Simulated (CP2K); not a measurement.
# AM1 run of AlHCl2O (AlCl2(OH))

What is the energy difference between two shapes of AlHCl2O (AlCl2(OH)) at AM1? 

The results are computed with CP2K 2026.2.

6 further runs of the same task are left out: 6 set aside as unsound or not needed.

**1. The molecule**

AlHCl2O: 5 atoms, total charge 0, spin state singlet. As SMILES, `[OH][Al]([Cl])[Cl]`. The shape comes from GFN2-xTB, which is rough for such elements, and wasn't checked as a minimum.

Bond lengths: Al1–Cl2 2.030 Å, Al1–Cl3 2.029 Å, Al1–O4 1.640 Å, O4–H5 0.946 Å. Angles: Cl2–Al1–Cl3 122.7°, Cl2–Al1–O4 118.6°, Cl3–Al1–O4 118.7°, Al1–O4–H5 179.3°.

**2. Energy and forces at AM1**

run.inp

```
&GLOBAL
   PROJECT_NAME run
   RUN_TYPE ENERGY_FORCE
   PRINT_LEVEL MEDIUM
&END

&FORCE_EVAL
   METHOD QS
   &DFT
      CHARGE 0
      MULTIPLICITY 1
      &QS
         METHOD AM1
         EPS_DEFAULT 1.0E-10
         &SE
            &COULOMB
               CUTOFF [angstrom] 50
               RC_RANGE [angstrom] 0
            &END
            &EXCHANGE
               CUTOFF [angstrom] 50
               RC_RANGE [angstrom] 0
            &END
         &END
      &END
      &POISSON
         PERIODIC NONE
         POISSON_SOLVER ANALYTIC
      &END
      ! self-consistent field
      &SCF
         SCF_GUESS ATOMIC
         EPS_SCF 1.0E-06
         MAX_SCF 150
         &DIAGONALIZATION
            ALGORITHM STANDARD
         &END
         &MIXING
            METHOD DIRECT_P_MIXING
            ALPHA 0.4
         &END
      &END
      &PRINT
         &MOMENTS
            PERIODIC F
            REFERENCE COM
            MAX_MOMENT 1
         &END
         &MO ON
            ENERGIES T
            OCCUPATION_NUMBERS T
            NDIGITS 6
            &EACH
               QS_SCF 0
            &END
            ADD_LAST NUMERIC
         &END
         &HIRSHFELD OFF
         &END
      &END
   &END
   ! atoms, cell and kinds
   &SUBSYS
      ! vacuum box
      &CELL
         ABC [angstrom] 13.3 13.9 10.6
         PERIODIC NONE
      &END
      &COORD
         UNIT bohr
         Al     0.4361110     0.7290563    -0.1404444
         Cl     4.2612001     0.5786530    -0.3766413
         Cl    -1.5351568     3.9957314    -0.5242478
         O     -1.1237445    -1.8975118     0.3782665
         H     -2.0384098    -3.4059479     0.6630482
      &END
      &TOPOLOGY
         &CENTER_COORDINATES
         &END
      &END
   &END
   &PRINT
      &FORCES ON
      &END
   &END
&END
```

Started as:

```bash
$ OMP_NUM_THREADS=1 cp2k.psmp -i run.inp -o run.out
```

Output:

```text
CP2K| version string:                                       CP2K version 2026.2
[...]
 GLOBAL| Method name                                                        CP2K
[...]
 GLOBAL| Run type                                                   ENERGY_FORCE
[...]
                             - Atoms:                                          5
[...]
                             - Spherical basis functions:                     17
[...]
 Number of electrons:                                                         24
[...]
     1 P_Mix/Diag. 0.40E+00    0.0     0.63409184       -38.4090731782 -3.84E+01
[...]
    16 DIIS/Diag.  0.23E-06    0.0     0.00000070       -41.7141470054 -2.01E-11
  *** SCF run converged in    16 steps ***
  Core-core repulsion energy [eV]:                           1073.06639261979421
  Core Hamiltonian energy [eV]:                             -1903.43603310374169
  Two-electron integral energy [eV]:                         -609.46005185744673
  Electronic energy [eV]:                                   -2208.16605903246500
  Total energy [eV]:                                        -1135.09966641267101
  Atomic reference energy [eV]:                              1129.11696579731779
  Heat of formation [kcal/mol]:                              -137.96436463517190
[...]
 SE_DIPOLE| Moment [Debye]          1.17293499       1.94417219      -0.37511566
 SE_DIPOLE| Derivative [a.u.]       0.00000000       0.00000000       0.00000000
 ENERGY| Total FORCE_EVAL ( QS ) energy [hartree]            -41.714147005397528
 FORCES| Atomic forces [hartree/bohr]
 FORCES|   Atom     x               y               z               |f|
 FORCES|      1  1.40030576E-02  2.40727293E-02 -5.02456947E-03   2.82989084E-02
 FORCES|      2 -2.57798022E-02  1.26011342E-05  1.79427495E-03   2.58421707E-02
 FORCES|      3  1.24220402E-02 -2.24369107E-02  2.75520992E-03   2.57936664E-02
 FORCES|      4 -7.71709288E-03 -1.40737117E-02  3.00032659E-03   1.63286510E-02
 FORCES|      5  7.07179739E-03  1.24252920E-02 -2.52524199E-03   1.45180937E-02
 FORCES| Sum    -8.81239526E-16  4.71844785E-16  6.93889390E-18
 FORCES| Total atomic force                                       9.99634309E-16
[...]
```

Wall time 0.99 s (1 thread of Intel Xeon 6975P-C (Granite Rapids), shared host); peak memory 0.18 GiB.

**3. The distorted shape at the same level**

molecule.inp

```
&global
  project_name molecule
  run_type ENERGY_FORCE
  print_level MEDIUM
&end global

&force_eval
  method QS
  &dft
    charge 0
    multiplicity 1
    &qs
      method AM1
      eps_default 1.0E-10
      &se
        &coulomb
          cutoff [angstrom] 50
          rc_range [angstrom] 0
        &end coulomb
        &exchange
          cutoff [angstrom] 50
          rc_range [angstrom] 0
        &end exchange
      &end se
    &end qs
    ! isolated system
    &poisson
      periodic NONE
      poisson_solver ANALYTIC
    &end poisson
    ! SCF settings
    &scf
      scf_guess ATOMIC
      eps_scf 1.0E-06
      max_scf 150
      &diagonalization
        algorithm STANDARD
      &end diagonalization
      &mixing
        method DIRECT_P_MIXING
        alpha 0.4
      &end mixing
    &end scf
    ! extra output
    &print
      &moments
        periodic F
        reference COM
        max_moment 1
      &end moments
      &mo ON
        energies T
        occupation_numbers T
        ndigits 6
        &each
          qs_scf 0
        &end each
        add_last NUMERIC
      &end mo
      &hirshfeld OFF
      &end hirshfeld
    &end print
  &end dft
  &subsys
    &cell
      abc [angstrom] 13.3 14 10.6
      periodic NONE
    &end cell
    &coord
      UNIT bohr
      Al     0.5994835     0.4346975    -0.1019167
      Cl     4.2188533     0.6440565    -0.2828882
      Cl    -1.4087606     3.9999285    -0.4434356
      O     -1.1009412    -1.7549716     0.3020406
      H     -2.0098919    -3.5828414     0.7167410
    &end coord
    &topology
      &center_coordinates
      &end center_coordinates
    &end topology
  &end subsys
  &print
    &forces ON
    &end forces
  &end print
&end force_eval
```

Started as:

```bash
$ OMP_NUM_THREADS=1 cp2k.psmp -i molecule.inp -o molecule.out
```

Output:

```text
CP2K| version string:                                       CP2K version 2026.2
[...]
 GLOBAL| Method name                                                        CP2K
[...]
 GLOBAL| Run type                                                   ENERGY_FORCE
[...]
                             - Atoms:                                          5
[...]
                             - Spherical basis functions:                     17
[...]
 Number of electrons:                                                         24
[...]
     1 P_Mix/Diag. 0.40E+00    0.0     0.63746964       -38.4095502682 -3.84E+01
[...]
    16 DIIS/Diag.  0.21E-06    0.0     0.00000077       -41.6766420475 -1.57E-11
  *** SCF run converged in    16 steps ***
  Core-core repulsion energy [eV]:                           1086.54683792534843
  Core Hamiltonian energy [eV]:                             -1903.61492355165569
  Two-electron integral energy [eV]:                         -634.02203796187746
  Electronic energy [eV]:                                   -2220.62594253259431
  Total energy [eV]:                                        -1134.07910460724588
  Atomic reference energy [eV]:                              1129.11696579731779
  Heat of formation [kcal/mol]:                              -114.42964844110904
[...]
 SE_DIPOLE| Moment [Debye]          0.73272005       4.31238280      -0.66272178
 SE_DIPOLE| Derivative [a.u.]       0.00000000       0.00000000       0.00000000
 ENERGY| Total FORCE_EVAL ( QS ) energy [hartree]            -41.676642047516523
 FORCES| Atomic forces [hartree/bohr]
 FORCES|   Atom     x               y               z               |f|
 FORCES|      1  1.07379557E-01  1.18439906E-01 -2.06663889E-02   1.61200125E-01
 FORCES|      2 -2.08546080E-02 -4.61458657E-03  1.01976617E-03   2.13833815E-02
 FORCES|      3  2.22710178E-04 -3.09400265E-03 -1.05420263E-04   3.10379859E-03
 FORCES|      4 -1.34460964E-01 -1.97247213E-01  3.96943952E-02   2.41995576E-01
 FORCES|      5  4.77133052E-02  8.65158961E-02 -1.99423522E-02   1.00793141E-01
 FORCES| Sum    -7.49400542E-16 -1.80411242E-16  4.85722573E-17
 FORCES| Total atomic force                                       7.72339726E-16
[...]
```

Run time: 0.99 s. Hardware: 1 thread of Intel Xeon 6975P-C (Granite Rapids), shared host; peak memory 0.18 GiB.

**4. What came out**

Level: AM1.

```
                                                  quantity            value
                                 first shape: total energy     -41.71415 Eh
                                first shape: dipole moment           2.30 D
                                  first shape: HOMO energy        -11.94 eV
    first shape: heat of formation at this unrelaxed shape  -138.0 kcal/mol
                     first shape: largest force on an atom       1.455 eV/Å
                             distorted shape: total energy     -41.67664 Eh
                            distorted shape: dipole moment           4.42 D
                              distorted shape: HOMO energy        -11.37 eV
distorted shape: heat of formation at this unrelaxed shape  -114.4 kcal/mol
                 distorted shape: largest force on an atom      12.444 eV/Å
                    energy change with the atoms displaced         1.021 eV
```

What this shows: With the atoms displaced the energy rises by 1.02 eV (24 kcal/mol). The first shape isn't relaxed at this level, so the change isn't measured from a minimum. The largest force (first shape) is 1.46 eV/Å: the shape isn't a stationary point for this species at this level.
